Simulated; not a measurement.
**Monolayer Nb2N (M2X type, a generated structure): simulated STM**

Aim: relax monolayer Nb2N (M2X type, a generated structure), then simulate its STM images at several biases.

Program: an electronic-structure code. Level of theory: DFT PBE+D3(BJ), scalar-relativistic, plane waves, PAW. These are calculated values, not measurements.

### Step 1. Starting point

It takes space group P-3m1 (No. 164, trigonal). The conventional cell has a = 3.104 Å, b = 3.104 Å, c = 20.503 Å, α = 90.00°, β = 90.00°, γ = 120.00°. Around Nb (site symmetry 3m) lie 3 N at 2.19 Å. N (site symmetry -3m) has 6 Nb at 2.19 Å as nearest neighbours.

Coordinates:

```xyz
3
Lattice="3.1041 0.0000 0.0000 -1.5521 2.6882 0.0000 0.0000 0.0000 20.5034" Properties=species:S:1:pos:R:3 pbc="T T T"
Nb    0.0000    1.7922   11.5034
Nb    1.5521    0.8961    9.0000
N     0.0000    0.0000   10.2517
```

Free-standing sheet.

### Step 2. Relaxing the sheet and its cell in the plane

Contents of input.yaml:

```yaml
crystal:
  lattice:
    - [3.10412, 0.0, 0.0]
    - [-1.55206, 2.68824678, 0.0]
    - [0.0, 0.0, 20.5033915287]
  atoms:
    - { symbol: Nb, position: [0.33333333, 0.66666667, 0.5610482301] }
    - { symbol: Nb, position: [0.66666667, 0.33333333, 0.4389517699] }
    - { symbol: "N", position: [0.0, 0.0, 0.5] }
basis:
  ecutwfc: 420.0
  fft_grid_basis: typed
kpoints:
  mp_grid: { grid: [12, 12, 1] }
hamiltonian:
  xc: pbe
  dispersion: d3bj
scf:
  occupations: { method: gaussian, width: 0.05 }
output:
  forces: true
  eigenvalues: true
  stress: true
efield:
  axis: 3
  dipole_correction: true
  ramp_width: 0.04
relax:
  adjacent_minimum: "off"
  f_tol: 0.02
  max_steps: 60
  cell: { fix: [c, alpha, beta], stress_tol: 0.05 }
```

The run is started by

```console
dft run input.yaml --threads 1 --pin off --max-ram 2211MiB --backend cpu --events-out ev --progress --plain --runs-dir out
```

Log (excerpt; [...] marks lines left out):

```text
Warning: RAYON_NUM_THREADS=1 ignored (pool sized by the plan → 1); use --threads N
[...]
Pseudopotentials: kind: paw
Pseudopotential: Nb, paw, valence charge 13, recommended cutoff 420 eV (normal), Nb.paw
Pseudopotential: N, paw, valence charge 5, recommended cutoff 420 eV (normal), N.paw
Functional definition: PBE
[...]
Crystal: 3 atoms, lattice volume = 171.093 Å³
Basis set: ecut = 420 eV, 3321 PW (Γ), exchange–correlation on 48×48×288 points (8 copies of the dense FFT grid, shifted against one another)
Bands: 20, of which v1, the nominal top of the filled ones, is band 16 counted from 1 (15 counted from 0)
Symmetry: 6 space group operations
k-points: 19 of 144 (time reversal used)
[...]
SCF iter   1: F=—  HF=-9488.999877 eV  |F-HF|=—  |Δ(HF+E_count)|=         —  Δρ=5.24e-3  dr2=3.47e-2  ethr=1.77e-3  p=0.000 e·Å  D=3.04e-14 V/Å  ΔV_dip=-0.00 eV  dr2_dipole=3.07e-8  V_vac-E_F(+/−)=4.91/4.91 eV  ⟨swp⟩=7.9  Hψ=2183  notcnv=0
[...]
relax step   1: F+E_penalty+E_count = -9488.99747661 eV  Δ(F+E_penalty+E_count) = +0.000e0 eV  max|allowed force component| = 1.715e0 eV/Å  Δτ_max = 0.0000 Å  P = -3.298 GPa  Ω = 171.093 Å³  fix = [c, alpha, beta]  reactions: c -4.027 GPa  (7 SCF iters, dr2 threshold 1.00e-7 eV, accepted)
[...]
Work function:   Φ+ = 4.6039 eV   Φ− = 4.6039 eV
Levels:          The Fermi level and band energies are counted from a zero that moves with the ramp; work functions are not
[...]
--- Forces (eV/Å), atoms counted from 1 ---
  atom   1  Nb     0.00000000     0.00000000     0.00547170
  atom   2  Nb     0.00000000    -0.00000000    -0.00547132
  atom   3  N      0.00000000     0.00000000    -0.00000004
[...]
--- Stress (GPa, compression-positive) ---
        0.021420       0.000000       0.000000
       -0.000000       0.021420      -0.000000
        0.000000      -0.000000       0.005630
  P = ⅓ Tr σ = 0.0162 GPa (0.162 kbar)
--- Band table (eV; the first three rows and the last of 19) ---
  k-point 0: bands = ["-54.6190", "-54.4637", "-31.2831", "-30.3835", "-30.3282", "-30.3282", "-30.2165", "-30.2165", "-15.4854", "-6.7631", "-5.4682", "-5.4682", "-0.7026", "0.0843", "0.0843", "0.2503", "0.3390", "1.9593", "1.9593", "2.4130"]
[...]
--- Relaxed structure (5 steps of the walk, 5 accepted, 1 SCFs on fresh bases) ---
  F+E_penalty+E_count = -9489.23025435 eV   max|allowed force component| = 5.472e-3 eV/Å   (the final SCF, on the basis selected at the relaxed cell)
  cell:  # Å, volume = 171.7566 Å³
    - [3.1101297706603503, -2.297346977795324e-33, -4.1258692626753305e-82]
    - [-1.5550648853301752, 2.693451390458134, 5.468967655704082e-82]
    - [-2.7252268865941127e-81, 2.5977982834257336e-81, 20.5033915287]
  atoms:
    - { symbol: Nb, position: [0.3333333333333333, 0.6666666666666666, 0.5555070030034799] }
    - { symbol: Nb, position: [0.6666666666666667, 0.3333333333333333, 0.4444929969463569] }
    - { symbol: N, position: [4.9556746750718196e-26, 1.4159598479249595e-26, 0.5000000000501633] }
```

It took 37 s on 1 thread of Intel Xeon Platinum 8259CL at 2.50GHz (Skylake/Cascade Lake), shared host; peak memory 0.46 GiB.

Relaxation path:

```csv
step,energy from step 1 (eV/cell),largest force component (eV/Å)
1,0.0000,1.7150
2,-0.2108,0.7074
3,-0.2293,0.2668
4,-0.2321,0.0077
5,-0.2325,0.0055
6,-0.2328,0.0055
```

Step 1 is the start. Step 6 repeats the geometry before it on a plane-wave basis chosen anew for that cell, so its energy need not be comparable with the rows above.

|  | before | after | change |
| --- | --- | --- | --- |
| a (Å) | 3.104 | 3.110 | +0.2 % |
| b (Å) | 3.104 | 3.110 | +0.2 % |
| γ (°) | 120.00 | 120.00 | +0.0 % |
| thickness between outer atoms (Å) | 2.503 | 2.276 | -9.1 % |

The cell repeats along c, and a dipole correction in the vacuum removes the field between the copies.

This gives work function 4.60 eV.

### Step 3. The cell for the images

Clean surface before relaxation. Its planes from the bottom up:

```csv
plane,atoms per cell,height over the lowest (Å)
1,Nb,0.00
2,N,1.14
3,Nb,2.28
```

### Step 4. Relaxing the atoms

Contents of input.yaml:

```yaml
crystal:
  lattice:
    - [3.1101297707, 0.0, 0.0]
    - [-1.5550648853, 2.6934513905, 0.0]
    - [0.0, 0.0, 20.2761636314]
  atoms:
    - { symbol: Nb, position: [0.3333333333, 0.6666666667, 0.5561290507] }
    - { symbol: Nb, position: [0.6666666667, 0.3333333333, 0.4438709493] }
    - { symbol: "N", position: [0.0, 0.0, 0.5000000001] }
basis:
  ecutwfc: 420.0
  fft_grid_basis: typed
kpoints:
  mp_grid: { grid: [9, 9, 1] }
hamiltonian:
  xc: pbe
  dispersion: d3bj
scf:
  occupations: { method: gaussian, width: 0.05 }
output:
  forces: true
  eigenvalues: true
efield:
  axis: 3
  dipole_correction: true
  ramp_width: 0.04
relax:
  adjacent_minimum: "off"
  f_tol: 0.04
  max_steps: 40
```

The run is started by

```console
dft run input.yaml --threads 1 --pin off --max-ram 2211MiB --backend cpu --events-out ev --progress --plain --runs-dir out
```

Log:

```text
Warning: RAYON_NUM_THREADS=1 ignored (pool sized by the plan → 1); use --threads N
Engine: dft, x86_64-unknown-linux-gnu
Pseudopotentials: kind: paw
Pseudopotential: Nb, paw, valence charge 13, recommended cutoff 420 eV (normal), Nb.paw
Pseudopotential: N, paw, valence charge 5, recommended cutoff 420 eV (normal), N.paw
Functional definition: PBE
  parameter kappa = 0.804
  parameter beta = 0.06672455060314922
  exchange = pbe_x(kappa = kappa, mu = beta*pi^2/3)
  correlation = pbe_c(beta = beta)
Crystal: 3 atoms, lattice volume = 169.853 Å³
Basis set: ecut = 420 eV, 3319 PW (Γ), exchange–correlation on 48×48×288 points (8 copies of the dense FFT grid, shifted against one another)
Bands: 20, of which v1, the nominal top of the filled ones, is band 16 counted from 1 (15 counted from 0)
Symmetry: 6 space group operations
k-points: 12 of 81 (time reversal used)
Non-local potential: Nb, projectors of the file, l = 0: 3, l = 1: 2, l = 2: 2, l = 3: 1
Non-local potential: N, projectors of the file, l = 0: 2, l = 1: 2, l = 2: 1
PAW form: soft (Blöchl's): semilocal exchange-correlation on the pseudo side does not see the compensation charge
PAW one-centre angular grid: Nb, 590 points (default); XC on 64 Gauss nodes
PAW one-centre angular grid: N, 110 points (default); XC on 64 Gauss nodes
Initial density: superposition of atomic densities (neutral atoms: chi_scale 0, normalization atom), corrected by the library's trained network
Initial wavefunctions: pseudopotential atomic-orbital guess
Functional: x = pbe(κ = 0.804, μ = 0.2195149727645171), c = pbe(β = 0.06672455060314922)
SCF iter   1: F=—  HF=-9489.217563 eV  |F-HF|=—  |Δ(HF+E_count)|=         —  Δρ=6.23e-3  dr2=5.21e-2  ethr=1.77e-3  p=0.000 e·Å  D=3.43e-10 V/Å  ΔV_dip=-0.00 eV  dr2_dipole=2.81e-8  V_vac-E_F(+/−)=4.70/4.70 eV  ⟨swp⟩=8.3  Hψ=1436  notcnv=0
efield: sawtooth ramp at fractional position 0.9800 (placed from the atoms, in the widest stretch of the axis that holds none; the zero of the levels goes with the place), width 0.0400; the density the first Hamiltonian is built on has a dipole p = 0.000 e·Å; the dipole correction subtracts the counter field D = 3.43e-10 V/Å, which shifts the + side's vacuum level by -0.00 eV against the − side's; the planar-averaged density in the ramp window peaks in size at 1.8e-5 e/Å³
preconditioner: auto → LDOS  [insulator: Δε(μ)=0.069 eV  Ē_g=6.989 eV  σ=0.050 eV  W_gap=0.54  n_scr=12 (ndim 8)  ℏωp=11.0 eV  f_vac=0.663  D(μ)=3.16/eV (n_scr^D=10)  ε∞_Penn≈3.5  β→1.0]
SCF iter   2: F=—  HF=-9489.214695 eV  |F-HF|=—  |Δ(HF+E_count)|=   2.87e-3  Δρ=2.16e-3  dr2=6.65e-3  ethr=1.68e-4  p=0.000 e·Å  D=4.67e-6 V/Å  ΔV_dip=-0.00 eV  dr2_dipole=1.75e-8  V_vac-E_F(+/−)=4.61/4.61 eV  ⟨swp⟩=2.0  Hψ=462  notcnv=0  defer=6
SCF iter   3: F=—  HF=-9489.215215 eV  |F-HF|=—  |Δ(HF+E_count)|=   5.20e-4  Δρ=1.09e-3  dr2=1.78e-3  ethr=2.15e-5  p=0.000 e·Å  D=4.90e-7 V/Å  ΔV_dip=-0.00 eV  dr2_dipole=7.19e-10  V_vac-E_F(+/−)=4.59/4.59 eV  ⟨swp⟩=2.1  Hψ=367  notcnv=0  defer=6
SCF iter   4: F=—  HF=-9489.214981 eV  |F-HF|=—  |Δ(HF+E_count)|=   2.33e-4  Δρ=2.04e-4  dr2=7.82e-5  ethr=5.75e-6  p=-0.000 e·Å  D=-1.87e-7 V/Å  ΔV_dip=0.00 eV  dr2_dipole=7.69e-13  V_vac-E_F(+/−)=4.59/4.59 eV  ⟨swp⟩=2.3  Hψ=302  notcnv=0  defer=6
iter 5 did not close the SCF: its close was put off for the readings that it lacked (scf_convergence_deferred on its scf_iter line)
SCF iter   5: F=-9489.214979 eV  HF=-9489.214988 eV  |F-HF|=8.50e-6  |Δ(HF+E_count)|=   6.57e-6  Δρ=8.06e-5  dr2=1.57e-5  ethr=2.52e-7  p=-0.000 e·Å  D=-1.34e-7 V/Å  ΔV_dip=0.00 eV  dr2_dipole=5.81e-11  V_vac-E_F(+/−)=4.58/4.58 eV  ⟨swp⟩=2.2  Hψ=416  notcnv=0  defer=6
SCF iter   6: F=-9489.214987 eV  HF=-9489.214987 eV  |F-HF|=6.70e-8  |Δ(HF+E_count)|=   7.34e-7  Δρ=1.44e-5  dr2=7.77e-7  ethr=5.07e-8  p=-0.000 e·Å  D=-2.57e-7 V/Å  ΔV_dip=0.00 eV  dr2_dipole=3.78e-12  V_vac-E_F(+/−)=4.58/4.58 eV  ⟨swp⟩=6.8  Hψ=1278  notcnv=0
SCF 1 converged in 6 iterations: F = -9489.214987 eV  dr2 = 7.77e-7
relax step   1: F+E_penalty+E_count = -9489.21498698 eV  Δ(F+E_penalty+E_count) = +0.000e0 eV  max|allowed force component| = 9.727e-2 eV/Å  Δτ_max = 0.0000 Å  (6 SCF iters, dr2 threshold 4.00e-5 eV, accepted)
Initial density: handed on by an earlier stage of this run
Initial wavefunctions: those handed on with the density
iter 1 solved again at ethr=7.94e-6 eV; its pass at ethr=3.10e-3 eV (dr2=2.46e-3 eV) is discarded
SCF iter   1: F=—  HF=-9489.216008 eV  |F-HF|=—  |Δ(HF+E_count)|=         —  Δρ=6.63e-4  dr2=2.43e-3  ethr=7.94e-6  p=-0.000 e·Å  D=-2.57e-7 V/Å  ΔV_dip=0.00 eV  dr2_dipole=5.33e-12  V_vac-E_F(+/−)=4.60/4.60 eV  ⟨swp⟩=1.9  Hψ=809  notcnv=0  defer=4
efield: sawtooth ramp at fractional position 0.9800 (handed on by an earlier solve), width 0.0400; the density the first Hamiltonian is built on has a dipole p = -0.000 e·Å; the dipole correction subtracts the counter field D = -2.57e-7 V/Å, which shifts the + side's vacuum level by +0.00 eV against the − side's; the planar-averaged density in the ramp window peaks in size at 3.7e-7 e/Å³
preconditioner: auto → LDOS  [metal: Δε(μ)=0.047 eV  Ē_g=7.001 eV  σ=0.050 eV  W_gap=0.42  n_scr=12 (ndim 8)  ℏωp=11.0 eV  f_vac=0.662  D(μ)=2.84/eV (n_scr^D=10)  β→1.0]
SCF iter   2: F=—  HF=-9489.215678 eV  |F-HF|=—  |Δ(HF+E_count)|=   3.30e-4  Δρ=3.19e-4  dr2=5.66e-4  ethr=7.84e-6  p=0.000 e·Å  D=1.58e-7 V/Å  ΔV_dip=-0.00 eV  dr2_dipole=2.33e-12  V_vac-E_F(+/−)=4.57/4.57 eV  ⟨swp⟩=2.8  Hψ=359  notcnv=0  defer=4
SCF iter   3: F=—  HF=-9489.215669 eV  |F-HF|=—  |Δ(HF+E_count)|=   8.53e-6  Δρ=1.19e-4  dr2=7.36e-5  ethr=1.83e-6  p=0.000 e·Å  D=1.02e-7 V/Å  ΔV_dip=-0.00 eV  dr2_dipole=2.46e-12  V_vac-E_F(+/−)=4.58/4.58 eV  ⟨swp⟩=2.8  Hψ=396  notcnv=0  defer=4
SCF iter   4: F=—  HF=-9489.215652 eV  |F-HF|=—  |Δ(HF+E_count)|=   1.72e-5  Δρ=2.71e-5  dr2=2.97e-6  ethr=2.37e-7  p=0.000 e·Å  D=1.15e-8 V/Å  ΔV_dip=-0.00 eV  dr2_dipole=2.52e-13  V_vac-E_F(+/−)=4.58/4.58 eV  ⟨swp⟩=2.7  Hψ=388  notcnv=0  defer=4
SCF iter   5: F=-9489.215653 eV  HF=-9489.215653 eV  |F-HF|=1.73e-7  |Δ(HF+E_count)|=   4.86e-7  Δρ=6.53e-6  dr2=8.32e-8  ethr=3.23e-10  p=0.000 e·Å  D=8.03e-9 V/Å  ΔV_dip=-0.00 eV  dr2_dipole=8.23e-14  V_vac-E_F(+/−)=4.58/4.58 eV  ⟨swp⟩=8.3  Hψ=1494  notcnv=0
SCF 2 converged in 5 iterations: F = -9489.215653 eV  dr2 = 8.32e-8
relax step   2: F+E_penalty+E_count = -9489.21565294 eV  Δ(F+E_penalty+E_count) = -6.660e-4 eV  max|allowed force component| = 1.111e-2 eV/Å  Δτ_max = 0.0061 Å  (5 SCF iters, accepted)
SCF converged after 5 iterations
Free energy (F): -9489.215653 eV
Harris-Foulkes:  -9489.215653 eV  (|F-HF|=1.73e-7)
Internal energy: -9489.211804 eV  (E = F + TS)
E sigma→0 (E₀):  -9489.213728 eV
Entropy (-TS):   -0.003849 eV (-1.283 meV/atom)
Fermi energy:    1.049627 eV
Dipole field:    D = 0.000000 V/Å  (p = 0.000000 e·Å, saw-weighted, corrected)
Work function:   Φ+ = 4.5775 eV   Φ− = 4.5775 eV
Levels:          The Fermi level and band energies are counted from a zero that moves with the ramp; work functions are not
--- Per-component energies (eV) ---
  E_band       = -648.030718
  E_kinetic    = 920.661906
  E_local      = -24301.995152  (includes V_loc(G=0)·N_el)
  E_nonlocal   = 284.230728
  E_hartree    = 11591.831182
  E_xc         = -410.327446
  E_vxc        = -501.240707  (∫ρ·V_xc dr)
  E_paw        = -6273.566974  (= ΣΔE_a)
  E_vpaw       = -233.325048  (= ΣTr[D̂ρ^β])
  E_aug_tail   = 0.000113  (compensation charges beyond the density's cutoff)
  E_efield     = 0.000000  (sawtooth field / dipole correction)
  E_vefield    = 0.000000  (∫n·V_field dr)
  E_ewald      = 8700.918565
  E_disp       = -0.964725  (pairwise vdW)
  E_smearing   = -0.003849  (= −TS)
  E_closure    = 0.000000  (closes the sum)
  Σ components = -9489.215653   (vs F -9489.215653, Δ=0.00e0)
--- Forces (eV/Å), atoms counted from 1 ---
  atom   1  Nb    -0.00000000    -0.00000000    -0.01111456
  atom   2  Nb     0.00000000     0.00000000     0.01111336
  atom   3  N     -0.00000000    -0.00000000     0.00000072
  max |Σ_I F_I| component: 4.82e-7 eV/Å
--- Band table (eV; the first three rows and the last of 12) ---
  k-point 0: bands = ["-54.4552", "-54.2940", "-31.1410", "-30.2225", "-30.1619", "-30.1619", "-30.0456", "-30.0456", "-15.3408", "-6.6330", "-5.3577", "-5.3577", "-0.5566", "0.2198", "0.2198", "0.4113", "0.4405", "2.1193", "2.1193", "2.5806"]
  k-point 1: bands = ["-54.4409", "-54.2883", "-31.1187", "-30.3174", "-30.1970", "-30.1713", "-30.1129", "-30.0496", "-15.2863", "-6.3702", "-5.5494", "-5.2999", "-0.4596", "-0.2678", "0.3433", "0.4416", "0.5746", "1.7335", "2.0566", "2.9016"]
  k-point 2: bands = ["-54.4033", "-54.2750", "-31.0708", "-30.5520", "-30.2805", "-30.2751", "-30.1839", "-30.0695", "-15.1833", "-6.0402", "-5.5763", "-5.1915", "-1.3697", "-0.1999", "0.1482", "1.0134", "1.2201", "1.9816", "2.4112", "3.0213"]
  k-point 11: bands = ["-54.2774", "-54.2774", "-30.9023", "-30.8295", "-30.8295", "-30.4443", "-30.2589", "-30.2589", "-15.0555", "-5.6306", "-5.6306", "-4.7085", "-0.4115", "-0.3317", "-0.3317", "1.3917", "2.2952", "2.2952", "3.9797", "3.9797"]
--- Relaxed structure (2 steps of the walk, 2 accepted, 0 SCFs on fresh bases) ---
  F+E_penalty+E_count = -9489.21565294 eV   max|allowed force component| = 1.111e-2 eV/Å
  atoms:
    - { symbol: Nb, position: [0.3333333333333333, 0.6666666666666666, 0.5558300601223507] }
    - { symbol: Nb, position: [0.6666666666666665, 0.3333333333333333, 0.4441699415611108] }
    - { symbol: N, position: [-4.9241107696354093e-32, 2.115252118522592e-31, 0.4999999984165386] }
```

Run time: 7.8 s. Hardware: 1 thread of Intel Xeon Platinum 8259CL at 2.50GHz (Skylake/Cascade Lake), shared host; peak memory 0.45 GiB.

Relaxation path:

| step | E - E(step 1) (eV/cell) | largest force component (eV/Å) |
| --- | --- | --- |
| 1 | 0.0000 | 0.0973 |
| 2 | -0.0007 | 0.0111 |

Step 1 is the start.

Read from this run: work function 4.58 eV.

(Part 1 of 2 ends here.)
